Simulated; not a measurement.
# A two-dimensional sheet of AlPCl₂ of the chair type: a line through a two-coordinate scan, part 2 of 3

How does the energy of a two-dimensional sheet of AlPCl₂ of the chair type (4 atoms in the cell) vary with lattice constant a of the sheet (both vectors scaled alike), at thickness: height of Cl3 above Cl4, all heights scaled alike = 4.680 Å?

DFT PBE+D3(BJ), scalar-relativistic, plane waves, PAW. The steps go on from the part before.

## Step 6: The run at (3.877 Å, 4.680 Å)

input.yaml reads:

```yaml
crystal:
  lattice:
    - [3.877, 0.0, 0.0]
    - [-1.9385, 3.3575804905, 0.0]
    - [0.0, 0.0, 33.96]
  atoms:
    - { symbol: Al, position: [0.3333333333, 0.6666666667, 0.482715381] }
    - { symbol: P, position: [0.6666666667, 0.3333333333, 0.461289549] }
    - { symbol: Cl, position: [0.3333333333, 0.6666666667, 0.5412682388] }
    - { symbol: Cl, position: [0.6666666667, 0.3333333333, 0.4034590516] }
  periodic: [true, true, false]
basis:
  ecutwfc: 420
kpoints:
  mp_grid: { grid: [9, 9, 1] }
hamiltonian:
  xc: pbe
  dispersion: d3bj
scf:
  occupations: { method: gaussian, width: 0.02 }
output:
  forces: true
  stress: true
  eigenvalues: true
```

Launch:

```bash
> dft run input.yaml --threads 1 --pin off --max-ram 3072MiB --backend cpu --events-out ev --progress --plain --runs-dir out
```

The log of the run:

```text
Warning: RAYON_NUM_THREADS=1 ignored (pool sized by the plan → 1); use --threads N
Engine: dft, aarch64-unknown-linux-gnu
Pseudopotentials: kind: paw
Pseudopotential: Al, paw, valence charge 3, recommended cutoff 420 eV (normal), Al.paw
Pseudopotential: P, paw, valence charge 5, recommended cutoff 420 eV (normal), P.paw
Pseudopotential: Cl, paw, valence charge 7, recommended cutoff 420 eV (normal), Cl.paw
Functional definition: PBE
  parameter kappa = 0.804
  parameter beta = 0.06672455060314922
  exchange = pbe_x(kappa = kappa, mu = beta*pi^2/3)
  correlation = pbe_c(beta = beta)
Crystal: 4 atoms, lattice volume = 442.069 Å³
Basis set: ecut = 420 eV, 8693 PW (Γ), exchange–correlation on 54×54×480 points (8 copies of the dense FFT grid, shifted against one another)
Bands: 15, of which v1, the nominal top of the filled ones, is band 11 counted from 1 (10 counted from 0)
Symmetry: 6 space group operations
Space group: P3m1 (ITA 156), of the structure as read, at distance tolerance 7.6e-5 Å
k-points: 12 of 81 (time reversal used)
Non-local potential: Al, projectors of the file, l = 0: 2, l = 1: 2, l = 2: 1
Non-local potential: P, projectors of the file, l = 0: 2, l = 1: 2, l = 2: 2
Non-local potential: Cl, projectors of the file, l = 0: 2, l = 1: 2, l = 2: 2
PAW form: soft (Blöchl's): semilocal exchange-correlation on the pseudo side does not see the compensation charge
PAW one-centre angular grid: Al, 110 points (default); XC on 64 Gauss nodes
PAW one-centre angular grid: P, 110 points (default); XC on 64 Gauss nodes
PAW one-centre angular grid: Cl, 110 points (default); XC on 64 Gauss nodes
Initial density: superposition of atomic densities (neutral atoms: chi_scale 0, normalization atom), corrected by the library's trained network
Initial wavefunctions: pseudopotential atomic-orbital guess
Functional: x = pbe(κ = 0.804, μ = 0.2195149727645171), c = pbe(β = 0.06672455060314922)
SCF iter   1: F=—  HF=-3455.890221 eV  |F-HF|=—  |Δ(HF+E_count)|=         —  Δρ=9.96e-4  dr2=1.74e-2  ethr=1.77e-3  ⟨swp⟩=13.5  Hψ=1933  notcnv=0
preconditioner: auto → none  [insulator: Δε(μ)=1.824 eV  Ē_g=10.720 eV  σ=0.020 eV  W_gap=1.00  n_scr=16 (ndim 8)  ℏωp=8.3 eV  f_vac=0.757  D(μ)=0.00/eV (n_scr^D=0)  ε∞_Penn≈1.6]
SCF iter   2: F=—  HF=-3455.889615 eV  |F-HF|=—  |Δ(HF+E_count)|=   6.06e-4  Δρ=9.76e-4  dr2=1.31e-2  ethr=7.92e-5  ⟨swp⟩=4.8  Hψ=598  notcnv=0
SCF iter   3: F=—  HF=-3455.886675 eV  |F-HF|=—  |Δ(HF+E_count)|=   2.94e-3  Δρ=3.43e-4  dr2=6.46e-4  ethr=5.93e-5  ⟨swp⟩=3.1  Hψ=339  notcnv=0
SCF iter   4: F=—  HF=-3455.887121 eV  |F-HF|=—  |Δ(HF+E_count)|=   4.46e-4  Δρ=2.01e-4  dr2=1.12e-3  ethr=2.94e-6  ⟨swp⟩=3.9  Hψ=477  notcnv=0
SCF iter   5: F=—  HF=-3455.887076 eV  |F-HF|=—  |Δ(HF+E_count)|=   4.51e-5  Δρ=6.48e-5  dr2=3.08e-5  ethr=2.94e-6  ⟨swp⟩=2.8  Hψ=291  notcnv=0
SCF iter   6: F=—  HF=-3455.887151 eV  |F-HF|=—  |Δ(HF+E_count)|=   7.46e-5  Δρ=1.98e-5  dr2=1.65e-6  ethr=1.40e-7  ⟨swp⟩=2.8  Hψ=365  notcnv=0
SCF iter   7: F=—  HF=-3455.887155 eV  |F-HF|=—  |Δ(HF+E_count)|=   3.79e-6  Δρ=7.52e-6  dr2=5.92e-7  ethr=7.52e-9  ⟨swp⟩=2.8  Hψ=358  notcnv=0
SCF iter   8: F=-3455.887155 eV  HF=-3455.887155 eV  |F-HF|=1.19e-8  |Δ(HF+E_count)|=   4.77e-8  Δρ=2.07e-6  dr2=2.12e-8  ethr=4.55e-10  ⟨swp⟩=8.6  Hψ=1238  notcnv=0
SCF 1 converged in 8 iterations: F = -3455.887155 eV  dr2 = 2.12e-8
SCF converged after 8 iterations
Free energy (F): -3455.887155 eV
Harris-Foulkes:  -3455.887155 eV  (|F-HF|=1.19e-8)
Internal energy: -3455.887155 eV  (E = F + TS)
E sigma→0 (E₀):  -3455.887155 eV
Fermi energy:    -5.274399 eV
--- Per-component energies (eV) ---
  E_band       = -267.200573
  E_kinetic    = 421.352544
  E_local      = -21668.768038  (includes V_loc(G=0)·N_el)
  E_nonlocal   = 102.433904
  E_hartree    = 10609.246360
  E_xc         = -316.838618
  E_vxc        = -335.339740  (∫ρ·V_xc dr)
  E_paw        = -2355.840639  (= ΣΔE_a)
  E_vpaw       = -5.365057  (= ΣTr[D̂ρ^β])
  E_aug_tail   = 0.000181  (compensation charges beyond the density's cutoff)
  E_ewald      = 9753.243220
  E_disp       = -0.716070  (pairwise vdW)
  E_smearing   = -0.000000  (= −TS)
  E_closure    = -0.000000  (closes the sum)
  Σ components = -3455.887155   (vs F -3455.887155, Δ=0.00e0)
--- Forces (eV/Å), atoms counted from 1 ---
  atom   1  Al     0.00000000    -0.00000000    -1.52167504
  atom   2  P      0.00000000     0.00000000     1.56268920
  atom   3  Cl     0.00000000    -0.00000000     2.39385510
  atom   4  Cl     0.00000000     0.00000000    -2.43495964
  max |Σ_I F_I| component: 9.04e-5 eV/Å
--- 2D stress c σ (N/m, compression-positive) ---
        1.345597       0.000000       0.000000
        0.000000       1.345597       0.000000
        0.000000       0.000000       0.000000
  P = ½ c Tr σ = 1.3456 N/m
--- Band table (eV; the first three rows and the last of 12) ---
  k-point 0: bands = ["-22.7549", "-20.8082", "-16.7143", "-11.9721", "-9.6219", "-9.4040", "-9.4040", "-7.7766", "-7.7766", "-6.1846", "-6.1846", "-4.3644", "-2.4106", "-1.3171", "-1.3171"]
  k-point 1: bands = ["-22.7304", "-20.7826", "-16.6359", "-11.9471", "-9.6936", "-9.6384", "-9.4646", "-7.9717", "-7.8320", "-6.6778", "-6.2786", "-3.9801", "-2.1445 (-2.1445°)", "-1.4092", "-0.9244"]
  k-point 2: bands = ["-22.6675", "-20.7167", "-16.4175", "-11.8987", "-10.3491", "-9.7368", "-9.6129", "-8.3722", "-7.9650", "-7.4633", "-6.4778", "-3.5428", "-2.3397", "-0.5032", "-0.4095"]
  k-point 11: bands = ["-22.5112", "-20.5519", "-15.7137", "-11.8727", "-11.1101", "-10.9409", "-9.9779", "-9.0740", "-8.4182", "-8.1906", "-7.7070", "-2.3507", "-0.6231", "-0.2087", "0.1269"]
  ° read free of the cell's end (the report's vacuum.weakly_bound_levels)
```

It took 9.7 s on 1 thread of Arm Neoverse V1, shared host; peak memory 0.47 GiB.

This gives gap on the mesh 1.82 eV; ionisation potential 6.84 eV (top face), 5.53 eV (bottom face); electron affinity 5.02 eV (top face), 3.71 eV (bottom face).

## Step 7: The run at (3.930 Å, 4.680 Å)

input.yaml: that of step 6 with these lines changed.

```diff
@@ -2,4 +2,4 @@
   lattice:
-    - [3.877, 0.0, 0.0]
-    - [-1.9385, 3.3575804905, 0.0]
+    - [3.93, 0.0, 0.0]
+    - [-1.965, 3.4034798369, 0.0]
     - [0.0, 0.0, 33.96]
```

Launch:

```bash
> dft run input.yaml --threads 1 --pin off --max-ram 3072MiB --backend cpu --events-out ev --progress --plain --runs-dir out
```

The log of the run (excerpt; [...] marks lines left out):

```text
[...]
SCF converged after 8 iterations
Free energy (F): -3455.904258 eV
[...]
E sigma→0 (E₀):  -3455.904258 eV
Fermi energy:    -5.293886 eV
[...]
--- Forces (eV/Å), atoms counted from 1 ---
  atom   1  Al    -0.00000000     0.00000000    -1.69243559
  atom   2  P      0.00000000    -0.00000000     1.74139688
  atom   3  Cl    -0.00000000     0.00000000     2.39275062
[...]
        0.215110       0.000000       0.000000
        0.000000       0.215110       0.000000
        0.000000       0.000000       0.000000
  P = ½ c Tr σ = 0.2151 N/m
--- Band table (eV; the first three rows and the last of 12) ---
  k-point 0: bands = ["-22.7206", "-20.8073", "-16.6000", "-11.9197", "-9.6310", "-9.4426", "-9.4426", "-7.8490", "-7.8490", "-6.2022", "-6.2022", "-4.3857", "-2.5294", "-1.3799", "-1.3799"]
[...]
  ° read free of the cell's end (the report's vacuum.weakly_bound_levels)
```

Wall time 9.7 s (1 thread of Arm Neoverse V1, shared host); peak memory 0.48 GiB.

This gives gap on the mesh 1.82 eV; ionisation potential 6.84 eV (top face), 5.57 eV (bottom face); electron affinity 5.02 eV (top face), 3.75 eV (bottom face).

## Step 8: The run at (3.982 Å, 4.680 Å)

input.yaml: that of step 7 with these lines changed.

```diff
@@ -2,4 +2,4 @@
   lattice:
-    - [3.93, 0.0, 0.0]
-    - [-1.965, 3.4034798369, 0.0]
+    - [3.982, 0.0, 0.0]
+    - [-1.991, 3.4485131579, 0.0]
     - [0.0, 0.0, 33.96]
```

Launch:

```bash
> dft run input.yaml --threads 1 --pin off --max-ram 3072MiB --backend cpu --events-out ev --progress --plain --runs-dir out
```

The log of the run:

```text
Warning: RAYON_NUM_THREADS=1 ignored (pool sized by the plan → 1); use --threads N
[... 10 set-up lines as earlier in the session ...]
Crystal: 4 atoms, lattice volume = 466.338 Å³
Basis set: ecut = 420 eV, 9221 PW (Γ), exchange–correlation on 54×54×480 points (8 copies of the dense FFT grid, shifted against one another)
Bands: 15, of which v1, the nominal top of the filled ones, is band 11 counted from 1 (10 counted from 0)
[... 1 set-up line as earlier in the session ...]
Space group: P3m1 (ITA 156), of the structure as read, at distance tolerance 7.8e-5 Å
k-points: 12 of 81 (time reversal used)
[... 10 set-up lines as earlier in the session ...]
SCF iter   1: F=—  HF=-3455.900171 eV  |F-HF|=—  |Δ(HF+E_count)|=         —  Δρ=9.30e-4  dr2=1.28e-2  ethr=1.77e-3  ⟨swp⟩=13.5  Hψ=1881  notcnv=0
preconditioner: auto → none  [insulator: Δε(μ)=1.802 eV  Ē_g=9.571 eV  σ=0.020 eV  W_gap=1.00  n_scr=16 (ndim 8)  ℏωp=7.7 eV  f_vac=0.757  D(μ)=0.00/eV (n_scr^D=0)  ε∞_Penn≈1.6]
SCF iter   2: F=—  HF=-3455.899551 eV  |F-HF|=—  |Δ(HF+E_count)|=   6.20e-4  Δρ=8.04e-4  dr2=8.66e-3  ethr=5.82e-5  ⟨swp⟩=5.2  Hψ=616  notcnv=0
SCF iter   3: F=—  HF=-3455.897654 eV  |F-HF|=—  |Δ(HF+E_count)|=   1.90e-3  Δρ=3.13e-4  dr2=5.51e-4  ethr=3.94e-5  ⟨swp⟩=3.1  Hψ=334  notcnv=0
SCF iter   4: F=—  HF=-3455.898167 eV  |F-HF|=—  |Δ(HF+E_count)|=   5.14e-4  Δρ=1.92e-4  dr2=1.12e-3  ethr=2.50e-6  ⟨swp⟩=3.9  Hψ=455  notcnv=0
SCF iter   5: F=—  HF=-3455.898080 eV  |F-HF|=—  |Δ(HF+E_count)|=   8.72e-5  Δρ=6.19e-5  dr2=3.31e-5  ethr=2.50e-6  ⟨swp⟩=2.8  Hψ=300  notcnv=0
SCF iter   6: F=—  HF=-3455.898151 eV  |F-HF|=—  |Δ(HF+E_count)|=   7.10e-5  Δρ=1.81e-5  dr2=1.32e-6  ethr=1.50e-7  ⟨swp⟩=2.8  Hψ=361  notcnv=0
SCF iter   7: F=—  HF=-3455.898155 eV  |F-HF|=—  |Δ(HF+E_count)|=   3.46e-6  Δρ=5.96e-6  dr2=3.69e-7  ethr=6.00e-9  ⟨swp⟩=3.0  Hψ=389  notcnv=0
SCF iter   8: F=-3455.898155 eV  HF=-3455.898155 eV  |F-HF|=1.55e-8  |Δ(HF+E_count)|=   2.47e-8  Δρ=1.73e-6  dr2=1.48e-8  ethr=4.55e-10  ⟨swp⟩=8.1  Hψ=1204  notcnv=0
SCF 1 converged in 8 iterations: F = -3455.898155 eV  dr2 = 1.48e-8
SCF converged after 8 iterations
Free energy (F): -3455.898155 eV
Harris-Foulkes:  -3455.898155 eV  (|F-HF|=1.55e-8)
Internal energy: -3455.898155 eV  (E = F + TS)
E sigma→0 (E₀):  -3455.898155 eV
Fermi energy:    -5.315160 eV
--- Per-component energies (eV) ---
  E_band       = -266.476966
  E_kinetic    = 419.553005
  E_local      = -20603.646926  (includes V_loc(G=0)·N_el)
  E_nonlocal   = 101.948016
  E_hartree    = 10077.621448
  E_xc         = -316.086442
  E_vxc        = -334.356883  (∫ρ·V_xc dr)
  E_paw        = -2355.650981  (= ΣΔE_a)
  E_vpaw       = -5.211324  (= ΣTr[D̂ρ^β])
  E_aug_tail   = 0.000181  (compensation charges beyond the density's cutoff)
  E_ewald      = 9221.033511
  E_disp       = -0.669966  (pairwise vdW)
  E_smearing   = -0.000000  (= −TS)
  E_closure    = -0.000000  (closes the sum)
  Σ components = -3455.898155   (vs F -3455.898155, Δ=0.00e0)
--- Forces (eV/Å), atoms counted from 1 ---
  atom   1  Al     0.00000000     0.00000000    -1.83663682
  atom   2  P     -0.00000000    -0.00000000     1.89189990
  atom   3  Cl    -0.00000000     0.00000000     2.39092375
  atom   4  Cl     0.00000000     0.00000000    -2.44625510
  max |Σ_I F_I| component: 6.83e-5 eV/Å
--- 2D stress c σ (N/m, compression-positive) ---
       -0.738397       0.000000       0.000000
        0.000000      -0.738397       0.000000
        0.000000       0.000000       0.000000
  P = ½ c Tr σ = -0.7384 N/m
--- Band table (eV; the first three rows and the last of 12) ---
  k-point 0: bands = ["-22.6872", "-20.8080", "-16.4907", "-11.8688", "-9.6410", "-9.4738", "-9.4738", "-7.9147", "-7.9147", "-6.2130", "-6.2130", "-4.4175", "-2.6313", "-1.4364", "-1.4364"]
  k-point 1: bands = ["-22.6680", "-20.7878", "-16.4213", "-11.8484", "-9.7265", "-9.6613", "-9.5263", "-8.0712", "-7.9612", "-6.6914", "-6.2991", "-3.9993", "-2.3836 (-2.3836°)", "-1.5441", "-1.0738"]
  k-point 2: bands = ["-22.6186", "-20.7362", "-16.2296", "-11.8088", "-10.3024", "-9.7634", "-9.6551", "-8.3969", "-8.0736", "-7.4320", "-6.4832", "-3.5411", "-2.4288", "-0.7986", "-0.4508"]
  k-point 11: bands = ["-22.4967", "-20.6082", "-15.6324", "-11.7542", "-11.0313", "-10.7921", "-9.9806", "-9.0139", "-8.4189", "-8.1294", "-7.6030", "-2.3042", "-0.5902", "-0.3074", "-0.1887"]
  ° read free of the cell's end (the report's vacuum.weakly_bound_levels)
```

It took 9.9 s on 1 thread of Arm Neoverse V1, shared host; peak memory 0.48 GiB.

Read from this run: gap on the mesh 1.80 eV; ionisation potential 6.83 eV (top face), 5.60 eV (bottom face); electron affinity 5.03 eV (top face), 3.80 eV (bottom face).

(Part 2 of 3 ends here.)
